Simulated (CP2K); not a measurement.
# B3LYP/6-31G(d) (spherical functions) run of C2H5BO (SMILES B1CCO1), part 2 of 2

CP2K 2026.2.

## (3) The triplet, same level

File molecule.xyz:

```xyz
9

B     -0.402600     0.301700    -1.082000
C      0.506000     0.617000     0.171000
C     -0.098600    -0.719600     0.617700
O     -0.884800    -0.878500    -0.596200
H     -0.697000     0.772800    -2.139500
H      0.236300     1.479000     0.782200
H      1.586200     0.614100     0.021000
H     -0.757600    -0.681300     1.487200
H      0.600600    -1.551500     0.721500
```

File job.inp:

```
&GLOBAL
   PROJECT_NAME job
   RUN_TYPE ENERGY
   PRINT_LEVEL MEDIUM
&END

&FORCE_EVAL
   METHOD Quickstep
   &DFT
      BASIS_SET_FILE_NAME ./6_31gs.basis
      POTENTIAL_FILE_NAME POTENTIAL
      CHARGE 0
      MULTIPLICITY 3
      SPIN_POLARIZED T
      &QS
         METHOD GAPW
         EPS_DEFAULT 1.0E-10
      &END
      &MGRID
         CUTOFF 280
         REL_CUTOFF 50
         NGRIDS 4
      &END
      &POISSON
         PERIODIC NONE
         POISSON_SOLVER MULTIPOLE
      &END
      &SCF
         SCF_GUESS ATOMIC
         EPS_SCF 1.0E-07
         MAX_SCF 150
         ADDED_MOS 5
         &DIAGONALIZATION
            ALGORITHM STANDARD
         &END
         &MIXING
            METHOD DIRECT_P_MIXING
            ALPHA 0.4
         &END
      &END
      &XC
         &XC_FUNCTIONAL
            &HYB_GGA_XC_B3LYP
            &END
         &END
         &HF
            FRACTION 0.2
            &SCREENING
               EPS_SCHWARZ 1.0E-10
               SCREEN_ON_INITIAL_P F
            &END
            &INTERACTION_POTENTIAL
               POTENTIAL_TYPE COULOMB
            &END
            &MEMORY
               MAX_MEMORY 1050
            &END
         &END
      &END
      &PRINT
         &MOMENTS
            PERIODIC F
            REFERENCE COM
            MAX_MOMENT 1
         &END
         &MO ON
            ENERGIES T
            OCCUPATION_NUMBERS T
            NDIGITS 6
            &EACH
               QS_SCF 0
            &END
            ADD_LAST NUMERIC
         &END
         &LOWDIN ON
         &END
         &HIRSHFELD OFF
         &END
         &MO_MOLDEN ON
            NDIGITS 8
         &END
      &END
   &END
   &SUBSYS
      &CELL
         ABC [angstrom] 9.5 10 10.6
         PERIODIC NONE
      &END
      &TOPOLOGY
         COORD_FILE_NAME molecule.xyz
         COORD_FILE_FORMAT XYZ
         &CENTER_COORDINATES
         &END
      &END
      &KIND B
         BASIS_SET 6-31Gs
         POTENTIAL ALL
         LEBEDEV_GRID 194
         RADIAL_GRID 100
      &END
      &KIND C
         BASIS_SET 6-31Gs
         POTENTIAL ALL
         LEBEDEV_GRID 194
         RADIAL_GRID 100
      &END
      &KIND O
         BASIS_SET 6-31Gs
         POTENTIAL ALL
         LEBEDEV_GRID 194
         RADIAL_GRID 100
      &END
      &KIND H
         BASIS_SET 6-31Gs
         POTENTIAL ALL
         LEBEDEV_GRID 194
         RADIAL_GRID 100
      &END
   &END
&END
```

Launch:

```sh
$ OMP_NUM_THREADS=1 cp2k.psmp -i job.inp -o job.out
```

What it wrote:

```text
CP2K| version string:                                       CP2K version 2026.2
 CP2K| Input file name                                                   job.inp

 GLOBAL| Basis set file name                                      ./6_31gs.basis
 GLOBAL| Potential file name                                           POTENTIAL
 GLOBAL| Coordinate file name                                       molecule.xyz
 GLOBAL| Method name                                                        CP2K
 GLOBAL| Project name                                                        job
 GLOBAL| Run type                                                         ENERGY
 GLOBAL| FFT library                                                       FFTW3
 GLOBAL| Diagonalization library                                       ScaLAPACK
 GLOBAL| Global print level                                               MEDIUM
 GLOBAL| Total number of message passing processes                             1
 GLOBAL| Number of threads for this process                                    1
 GLOBAL| CPU model name                                                  UNKNOWN

 CELL| Volume [angstrom^3]:                                          1007.000000
 CELL| Vector a [angstrom]:       9.500     0.000     0.000   |a| =     9.500000
 CELL| Vector b [angstrom]:       0.000    10.000     0.000   |b| =    10.000000
 CELL| Vector c [angstrom]:       0.000     0.000    10.600   |c| =    10.600000
 CELL| Angle (b,c), alpha [degree]:                                    90.000000
 CELL| Angle (a,c), beta  [degree]:                                    90.000000
 CELL| Angle (a,b), gamma [degree]:                                    90.000000
 CELL| Numerically orthorhombic:                                             YES
 CELL| Periodicity                                                          NONE

 GENERATE|  Preliminary Number of Bonds generated:                             0
 GENERATE|  Achieved consistency in connectivity generation.

 PW_GRID| Information for grid number                                          1
 PW_GRID| Cutoff [a.u.]                                                     28.3
 PW_GRID| spherical cutoff:                                                   NO
 PW_GRID|   Bounds   1              0      49                Points:          50
 PW_GRID|   Bounds   2              0      49                Points:          50
 PW_GRID|   Bounds   3              0      49                Points:          50
 PW_GRID| Volume element (a.u.^3)  0.5436E-01     Volume (a.u.^3)      6795.5729
 PW_GRID| Grid span                                                    HALFSPACE

 DFT| Spin unrestricted (spin-polarized) Kohn-Sham calculation               UKS
 DFT| Multiplicity                                                             3
 DFT| Number of spin states                                                    2
 DFT| Charge                                                                   0
 DFT| Self-interaction correction (SIC)                                       NO
 DFT| Cutoffs: density                                              1.000000E-10
 DFT|          gradient                                             1.000000E-10
 DFT|          tau                                                  1.000000E-10
 DFT|          cutoff_smoothing_range                               0.000000E+00
 DFT| XC density smoothing                                                  NONE
 DFT| XC derivatives                                                          PW

 FUNCTIONAL| HYB_GGA_XC_B3LYP:
 FUNCTIONAL| {scale=1.000, spin-polarized}

[... 280 lines left out ...]
 Energy components [Hartree]           Total Energy ::          -24.329317941246
[... 1 line left out ...]
                                     Kinetic Energy ::           24.540069508152
[... 2 lines left out ...]
                                        Core Energy ::          -32.418009350018
[... 1 line left out ...]
                                     Coulomb Energy ::           11.654224630201
[... 29 lines left out ...]
 Energy components [Hartree]           Total Energy ::          -37.403130520657
[... 1 line left out ...]
                                     Kinetic Energy ::           37.531727018005
[... 2 lines left out ...]
                                        Core Energy ::          -50.411633239498
[... 1 line left out ...]
                                     Coulomb Energy ::           17.775488958523
[... 29 lines left out ...]
 Energy components [Hartree]           Total Energy ::          -74.426129475952
[... 1 line left out ...]
                                     Kinetic Energy ::           74.391652840129
[... 2 lines left out ...]
                                        Core Energy ::         -103.093738775427
[... 1 line left out ...]
                                     Coulomb Energy ::           36.465318393652
[... 26 lines left out ...]
 Energy components [Hartree]           Total Energy ::           -0.441349659850
[... 1 line left out ...]
                                     Kinetic Energy ::            0.454184052333
[... 2 lines left out ...]
                                        Core Energy ::           -0.496336881879
[... 1 line left out ...]
                                     Coulomb Energy ::            0.298400860238
[... 36 lines left out ...]
  Decoupling Energy:                                               0.0000026468
[... 4 lines left out ...]
  Decoupling Energy:                                               0.0001964097
[... 3 lines left out ...]
  Decoupling Energy:                                               0.0002889813
[... 3 lines left out ...]
  Decoupling Energy:                                               0.0003054416
[... 3 lines left out ...]
  Decoupling Energy:                                               0.0003225053
[... 3 lines left out ...]
  Decoupling Energy:                                               0.0003220625
[... 3 lines left out ...]
  Decoupling Energy:                                               0.0003225193
[... 3 lines left out ...]
  Decoupling Energy:                                               0.0003219885
[... 3 lines left out ...]
  Decoupling Energy:                                               0.0003220454
[... 3 lines left out ...]
  Decoupling Energy:                                               0.0003220427
[... 3 lines left out ...]
  Decoupling Energy:                                               0.0003220379
[... 3 lines left out ...]
  Decoupling Energy:                                               0.0003220376
[... 3 lines left out ...]
  Decoupling Energy:                                               0.0003220380
[... 3 lines left out ...]
  Decoupling Energy:                                               0.0003220364
[... 3 lines left out ...]
  Decoupling Energy:                                               0.0003220368
    29 DIIS/Diag.  0.16E-06    1.8     0.00000007      -179.0807692929 -9.09E-13

  *** SCF run converged in    29 steps ***

  Electronic density on regular grids:        -22.6728911062        7.3271088938
  Core density on regular grids:               30.0000000000        0.0000000000
  Hard and soft densities (Lebedev):          -50.0949000381      -42.7677918402
  Total Rho_soft + Rho1_hard - Rho1_soft      -29.9999993042
  Total charge density (r-space):               0.0000006958
  Total Rho_soft + Rho0_soft (g-space):        -0.0000034348

  Overlap energy of the core charge distribution:               0.00001323021095
  Self energy of the core charge distribution:               -154.44032106912482
  Core Hamiltonian energy:                                    -24.69747436644925
  Hartree energy:                                              54.87869009567632
  Exchange-correlation energy:                                 -8.45802362837235
  Hartree-Fock Exchange energy:                                -4.85246685554814

  GAPW| Exc from hard and soft atomic rho1:                   -12.09230549313583
  GAPW| local Eh = 1 center integrals:                        -29.41888120612277

  Total energy:                                              -179.08076929286588

 MO| ALPHA EIGENVALUES AND OCCUPATION NUMBERS
 MO|
 MO|  Index      Eigenvalue [a.u.]        Eigenvalue [eV]             Occupation
 MO|      1             -19.155180            -521.238969               1.000000
 MO|      2             -10.263842            -279.293338               1.000000
 MO|      3             -10.234492            -278.494687               1.000000
[... 17 lines of this table left out ...]
 MO|     21               0.163163               4.439890               0.000000
 MO| Sum:                                                              16.000000
 MO| E(Fermi):           -0.070169 a.u.         -1.909406 eV
 MO| Band gap:            0.154027 a.u.          4.191293 eV

 MO| BETA EIGENVALUES AND OCCUPATION NUMBERS
 MO|
 MO|  Index      Eigenvalue [a.u.]        Eigenvalue [eV]             Occupation
 MO|      1             -19.145069            -520.963810               1.000000
 MO|      2             -10.263327            -279.279323               1.000000
 MO|      3             -10.227586            -278.306772               1.000000
[... 15 lines of this table left out ...]
 MO|     19               0.117262               3.190872               0.000000
 MO| Sum:                                                              14.000000
 MO| E(Fermi):           -0.298352 a.u.         -8.118576 eV
 MO| Band gap:            0.078963 a.u.          2.148704 eV

  Integrated spin density:                                          2.0000000098
  Integrated absolute spin density:                                 2.0315180875
  Ideal and single determinant S**2 :                    2.000000       2.003819

 !-----------------------------------------------------------------------------!
                     Mulliken Population Analysis

 #  Atom  Element  Kind  Atomic population (alpha,beta) Net charge  Spin moment
       1     B        1         3.024980     1.970420     0.004601     1.054560
       2     C        2         3.389409     2.968600    -0.358009     0.420809
       3     C        2         3.016035     3.022439    -0.038474    -0.006404
[... 5 lines of this table left out ...]
       9     H        4         0.418876     0.411747     0.169377     0.007128
 # Total charge and spin       16.000000    14.000000    -0.000000     2.000000

 !-----------------------------------------------------------------------------!

 LOWDIN POPULATION ANALYSIS

 #  Atom  Element  Kind  Atomic population (alpha,beta) Net charge  Spin moment
       1     B        1         3.221587     2.198910    -0.420496     1.022677
       2     C        2         3.267940     2.872754    -0.140694     0.395186
       3     C        2         3.027509     3.004386    -0.031895     0.023124
[... 5 lines of this table left out ...]
       9     H        4         0.434311     0.428927     0.136763     0.005384
 # Total charge and spin       16.000000    14.000000    -0.000000     2.000000

 ELECTRIC/MAGNETIC MOMENTS
  Reference Point [Bohr]              7.88597231      9.13196127     10.26375016
  Charges
    Electronic=    -30.00000000    Core=    30.00000000    Total=    -0.00000000
  Dipoles are based on the traditional operator.
  Dipole moment [Debye]
    X=  0.1606997E+01 Y=  0.3040965E+00 Z=  0.2492491E+01  Total=      2.9811786

 ENERGY| Total FORCE_EVAL ( QS ) energy [hartree]           -179.080769292865881

 MEMORY| Estimated peak process memory [MiB]                                 716

 -------------------------------------------------------------------------------
 ----                             MULTIGRID INFO                            ----
 -------------------------------------------------------------------------------
 count for grid        1:           8700          cutoff [a.u.]          140.00
 count for grid        2:           1336          cutoff [a.u.]           46.67
 count for grid        3:            358          cutoff [a.u.]           15.56
 count for grid        4:             20          cutoff [a.u.]            5.19
 total gridlevel count  :          10414

 -------------------------------------------------------------------------------
 -                                                                             -
 -                                T I M I N G                                  -
 -                                                                             -
 -------------------------------------------------------------------------------
 SUBROUTINE                       CALLS  ASD         SELF TIME        TOTAL TIME
                                MAXIMUM       AVERAGE  MAXIMUM  AVERAGE  MAXIMUM
 CP2K                                 1  1.0    0.013    0.013   54.703   54.703
 qs_energies                          1  2.0    0.000    0.000   54.429   54.429
 scf_env_do_scf                       1  3.0    0.000    0.000   54.214   54.214
 scf_env_do_scf_inner_loop           29  4.0    0.002    0.002   54.214   54.214
 qs_ks_update_qs_env                 29  5.0    0.000    0.000   50.010   50.010
 rebuild_ks_matrix                   29  6.0    0.000    0.000   50.008   50.008
 qs_ks_build_kohn_sham_matrix        29  7.0    0.004    0.004   50.008   50.008
 qs_vxc_create                       29  8.0    0.001    0.001   28.014   28.014
 xc_vxc_pw_create                    29  9.0    0.332    0.332   28.013   28.013
 xc_functional_eval                 551 10.1    0.004    0.004   22.794   22.794
 libxc_lsd_eval                     551 11.1   22.782   22.782   22.790   22.790
 xc_rho_set_and_dset_create          29 10.0    0.304    0.304   20.285   20.285
 fft_wrap_pw1pw2                    996 10.4    0.014    0.014   16.545   16.545
 fft_wrap_pw1pw2_140                642 11.8    0.126    0.126   16.032   16.032
 calculate_vxc_atom                  29  8.0    1.231    1.231   12.571   12.571
 -------------------------------------------------------------------------------

 -------------------------------------------------------------------------------
```

Run time: 55 s. Hardware: 1 thread of Arm Neoverse V2, shared host; peak memory 0.7 GiB.

## (4) Summary of results

The summary covers parts 1 to 2.

Level: B3LYP/6-31G* (spherical functions).

```
                                        quantity          value
                           singlet: total energy  -179.30227 Eh
                          singlet: dipole moment         1.76 D
                            singlet: HOMO energy       -7.87 eV
                            singlet: LUMO energy        0.19 eV
                          singlet: HOMO–LUMO gap        8.05 eV
                           triplet: total energy  -179.08077 Eh
                          triplet: dipole moment         2.98 D
     triplet: HOMO energy (highest over α and β)       -1.91 eV
                                   triplet: ⟨S²⟩          2.004
vertical energy of the triplet above the singlet       6.027 eV
```

At this shape the triplet lies 6.03 eV (139 kcal/mol) above the singlet.
